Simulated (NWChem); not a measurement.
# CH7BN2O (SMILES NB(N)CO) at 4 levels

We compute a comparison of 4 runs (HF/STO-3G, HF/3-21G, B3LYP/6-31G*) of CH7BN2O. 

The results are computed with NWChem 7.3.0.

## Step 1: The structure to begin with

CH7BN2O has 12 atoms, charge 0, and is taken as a singlet. SMILES: `NB(N)CO`. Geometry: relaxed at PBE0-D4/def2-TZVP. This is one conformer, not always the lowest.

Bond lengths: N1–B2 1.410 Å, B2–N3 1.413 Å, B2–C4 1.591 Å, C4–O5 1.428 Å, N1–H6 1.004 Å, N1–H7 1.005 Å, N3–H8 1.004 Å, N3–H9 1.003 Å, C4–H10 1.096 Å, C4–H11 1.101 Å, O5–H12 0.960 Å. Some angles: N1–B2–N3 122.8°, N1–B2–C4 117.5°, N3–B2–C4 119.8°, B2–C4–O5 114.2°, B2–N1–H6 125.1°, B2–N1–H7 119.8°, B2–N3–H8 124.2°, B2–N3–H9 122.3°, B2–C4–H10 109.1°, B2–C4–H11 111.6°.

## Step 2: Energy and gradient at HF/STO-3G (run 1)

test.nw reads:

```
start test
title "CH7BN2O hf"
memory stack 880 mb heap 220 mb global 1100 mb

geometry units angstroms noautosym nocenter noautoz
N     -0.890600     0.942700     0.761100
B     -0.018300    -0.105900     0.405100
N      0.257700    -1.195000     1.261900
C      0.665700    -0.036900    -1.029500
O      0.053400     0.889500    -1.926900
H     -1.352600     1.033500     1.647700
H     -0.972400     1.748000     0.165400
H     -0.082800    -1.273400     2.203400
H      0.844900    -1.960100     0.985200
H      1.699900     0.307200    -0.916800
H      0.737100    -1.032700    -1.493700
H     -0.864800     0.627900    -2.029000
end

basis "ao basis" spherical bse
* library STO-3G
end

scf
thresh 1e-08
maxiter 80
end

task scf gradient
```

On the command line:

```sh
$ nwchem test.nw > test.out
```

Output:

```text
[...]
  functions       =    32
[...]
  wavefunction    = RHF
[...]
         Total SCF energy =   -247.247049291368
      One-electron energy =   -680.410146242555
      Two-electron energy =    261.386891943240
 Nuclear repulsion energy =    171.776205007947
        Time for solution =      2.6s
[...]
                         RHF ENERGY GRADIENTS
    atom               coordinates                        gradient
                 x          y          z           x          y          z
   1 N      -1.682990   1.781445   1.438270   -0.015917   0.020759   0.008499
   2 B      -0.034582  -0.200122   0.765528    0.006521   0.002925  -0.016925
   3 N       0.486982  -2.258223   2.384645    0.006601  -0.021562   0.016101
   4 C       1.257991  -0.069731  -1.945473   -0.004584   0.011514   0.003539
   5 O       0.100911   1.680911  -3.641313   -0.036502  -0.028217   0.008720
   6 H      -2.556043   1.953032   3.113702    0.005746  -0.002240  -0.011638
   7 H      -1.837570   3.303241   0.312561    0.003291  -0.010510   0.005071
   8 H      -0.156469  -2.406377   4.163822    0.004937   0.001560  -0.011699
   9 H       1.596629  -3.704052   1.861758   -0.008025   0.010040   0.002344
  10 H       3.212345   0.580524  -1.732501    0.001326   0.000387  -0.000277
  11 H       1.392917  -1.951520  -2.822684    0.000879  -0.002413  -0.002718
[...]
```

Wall time 3.9 s (1 thread of Intel Xeon Platinum 8375C at 2.90GHz (Ice Lake), shared host); peak memory 0.099 GiB.

## Step 3: Energy and gradient at HF/3-21G (run 2)

ch7bn2o.nw reads:

```
start ch7bn2o
title "CH7BN2O hf"
memory stack 880 mb heap 220 mb global 1100 mb
geometry units angstroms noautosym nocenter noautoz
  N    -0.890600    0.942700    0.761100
  B    -0.018300   -0.105900    0.405100
  N     0.257700   -1.195000    1.261900
  C     0.665700   -0.036900   -1.029500
  O     0.053400    0.889500   -1.926900
  H    -1.352600    1.033500    1.647700
  H    -0.972400    1.748000    0.165400
  H    -0.082800   -1.273400    2.203400
  H     0.844900   -1.960100    0.985200
  H     1.699900    0.307200   -0.916800
  H     0.737100   -1.032700   -1.493700
  H    -0.864800    0.627900   -2.029000
end
basis spherical bse
  N library 3-21G
  B library 3-21G
  C library 3-21G
  O library 3-21G
  H library 3-21G
end
scf
  singlet
  rhf
  thresh 1e-08
  maxiter 80
  print low
end
task scf gradient
```

On the command line:

```sh
$ nwchem ch7bn2o.nw > ch7bn2o.out
```

Output:

```text
[...]
  functions       =    59
[...]
  wavefunction    = RHF
[...]
         Total SCF energy =   -249.091405764322
      One-electron energy =   -680.693077442268
      Two-electron energy =    259.825466670000
 Nuclear repulsion energy =    171.776205007947
        Time for solution =      2.9s
[...]
                         RHF ENERGY GRADIENTS
    atom               coordinates                        gradient
                 x          y          z           x          y          z
   1 N      -1.682990   1.781445   1.438270    0.006396  -0.014501  -0.002873
   2 B      -0.034582  -0.200122   0.765528    0.002114  -0.000482   0.004108
   3 N       0.486982  -2.258223   2.384645   -0.005686   0.011988  -0.008242
   4 C       1.257991  -0.069731  -1.945473   -0.024258   0.019134  -0.007462
   5 O       0.100911   1.680911  -3.641313    0.008446  -0.013304   0.006539
   6 H      -2.556043   1.953032   3.113702   -0.001593   0.001600   0.003887
   7 H      -1.837570   3.303241   0.312561    0.000073   0.003935  -0.001564
   8 H      -0.156469  -2.406377   4.163822   -0.000367  -0.001236   0.004206
   9 H       1.596629  -3.704052   1.861758    0.002023  -0.002583  -0.001088
  10 H       3.212345   0.580524  -1.732501    0.005222   0.002056   0.000656
  11 H       1.392917  -1.951520  -2.822684    0.000379  -0.004632  -0.002819
[...]
```

Run time: 4.2 s. Hardware: 1 thread of Intel Xeon Platinum 8375C at 2.90GHz (Ice Lake), shared host; peak memory 0.099 GiB.

Run 3 isn't shown in full; the table further down has it.

## Step 4: Energy and gradient at B3LYP/6-31G(d) (Cartesian functions) (run 4)

ch7bn2o.nw reads:

```
start ch7bn2o
title "CH7BN2O"
memory total 2200 mb

geometry units angstrom noautosym nocenter noautoz
  N     -0.890600     0.942700     0.761100
  B     -0.018300    -0.105900     0.405100
  N      0.257700    -1.195000     1.261900
  C      0.665700    -0.036900    -1.029500
  O      0.053400     0.889500    -1.926900
  H     -1.352600     1.033500     1.647700
  H     -0.972400     1.748000     0.165400
  H     -0.082800    -1.273400     2.203400
  H      0.844900    -1.960100     0.985200
  H      1.699900     0.307200    -0.916800
  H      0.737100    -1.032700    -1.493700
  H     -0.864800     0.627900    -2.029000
end

basis
  * library 6-31G*
end

dft
  xc b3lyp
  grid xfine
  convergence energy 1e-08
  iterations 100
  mulliken
end

task dft gradient
```

On the command line:

```sh
$ nwchem ch7bn2o.nw > ch7bn2o.out
```

Output:

```text
[...]
          Wavefunction type:  closed shell.
          No. of atoms     :    12
          No. of electrons :    40
[...]
          Charge           :     0
          Spin multiplicity:     1
[...]
          AO basis - number of functions:    89
[...]
              XC Information
              --------------
                         B3LYP Method XC Potential
                     Hartree-Fock (Exact) Exchange  0.200
                        Slater Exchange Functional  0.800 local
                    Becke 1988 Exchange Functional  0.720 non-local
              Lee-Yang-Parr Correlation Functional  0.810
                  VWN I RPA Correlation Functional  0.190 local
[...]
 d= 0,ls=0.0,diis     1   -251.8740474814 -4.24D+02  1.24D-02  8.91D-01     7.0
[...]
 d= 0,ls=0.0,diis    10   -251.9643485209 -2.00D-09  1.79D-07  4.52D-10    78.9
         Total DFT energy =     -251.964348520889
      One electron energy =     -682.963416001033
           Coulomb energy =      293.876976338078
    Exchange-Corr. energy =      -34.654113865882
 Nuclear repulsion energy =      171.776205007947
[...]
      Total Density - Mulliken Population Analysis
     ---------------------------------------------
    Atom       Charge   Shell Charges
 -----------   ------   -------------------------------------------------------
    1 N    7     7.76   1.99  0.76  2.58  0.82  1.60  0.01
    2 B    5     4.57   1.99  0.53  1.51  0.17  0.28  0.08
    3 N    7     7.76   1.99  0.76  2.58  0.82  1.60  0.01
    4 C    6     6.15   1.99  0.68  2.06  0.56  0.81  0.04
    5 O    8     8.64   1.99  0.90  2.92  0.98  1.81  0.03
    6 H    1     0.70   0.51  0.19
    7 H    1     0.68   0.50  0.18
    8 H    1     0.70   0.51  0.19
    9 H    1     0.69   0.51  0.18
   10 H    1     0.86   0.53  0.33
[...]
  wavefunction    = closed shell
                         DFT ENERGY GRADIENTS
    atom               coordinates                        gradient
                 x          y          z           x          y          z
   1 N      -1.682990   1.781445   1.438270    0.001207  -0.000365   0.000521
   2 B      -0.034582  -0.200122   0.765528    0.000254   0.000203   0.000594
   3 N       0.486982  -2.258223   2.384645   -0.000204   0.000341   0.000039
   4 C       1.257991  -0.069731  -1.945473   -0.002389   0.003840  -0.002171
   5 O       0.100911   1.680911  -3.641313   -0.005615  -0.009373   0.004465
   6 H      -2.556043   1.953032   3.113702    0.002382  -0.000888  -0.004538
   7 H      -1.837570   3.303241   0.312561    0.000048  -0.003358   0.002983
   8 H      -0.156469  -2.406377   4.163822    0.001596   0.000716  -0.004801
   9 H       1.596629  -3.704052   1.861758   -0.002816   0.003963   0.000939
  10 H       3.212345   0.580524  -1.732501   -0.001885  -0.000892   0.000778
  11 H       1.392917  -1.951520  -2.822684   -0.000822   0.002653   0.001186
[...]
```

It took 91 s on 1 thread of Intel Xeon Platinum 8375C at 2.90GHz (Ice Lake), shared host; peak memory 0.16 GiB.

## Step 5: The series

| run | level | iteration cap | module | energy (Eh) | dipole moment (D) | largest force (eV/Å) | wall time |
| --- | --- | --- | --- | --- | --- | --- | --- |
| 1 | HF/STO-3G | 80 | scf | -247.247049 | 2.32 | 2.414 | 3.9 s |
| 2 | HF/3-21G | 80 | scf | -249.091406 | – | 1.634 | 4.2 s |
| 3 | B3LYP/6-31G* (spherical functions) | 100 | dft | -251.959876 | 2.59 | 0.581 | 83 s |
| 4 | B3LYP/6-31G* (Cartesian functions) | 100 | dft | -251.964349 | 2.59 | 0.607 | 91 s |

## Step 6: Results

| quantity | value |
| --- | --- |
| run 4: total energy | -251.96435 Eh |
| run 4: dipole moment | 2.59 D |
| run 4: HOMO energy | -6.21 eV |
| run 4: LUMO energy | 2.00 eV |
| run 4: HOMO–LUMO gap | 8.21 eV |
| run 4: largest force on an atom | 0.607 eV/Å |

Over runs 1, 3, 4 the dipole moment (its size) runs from 2.32 D (HF/STO-3G) to 2.59 D (B3LYP/6-31G*). The two ends differ in method and basis. In run 1 the basis is minimal, so the values are rough. All runs together took 3 min, the longest 91 s.
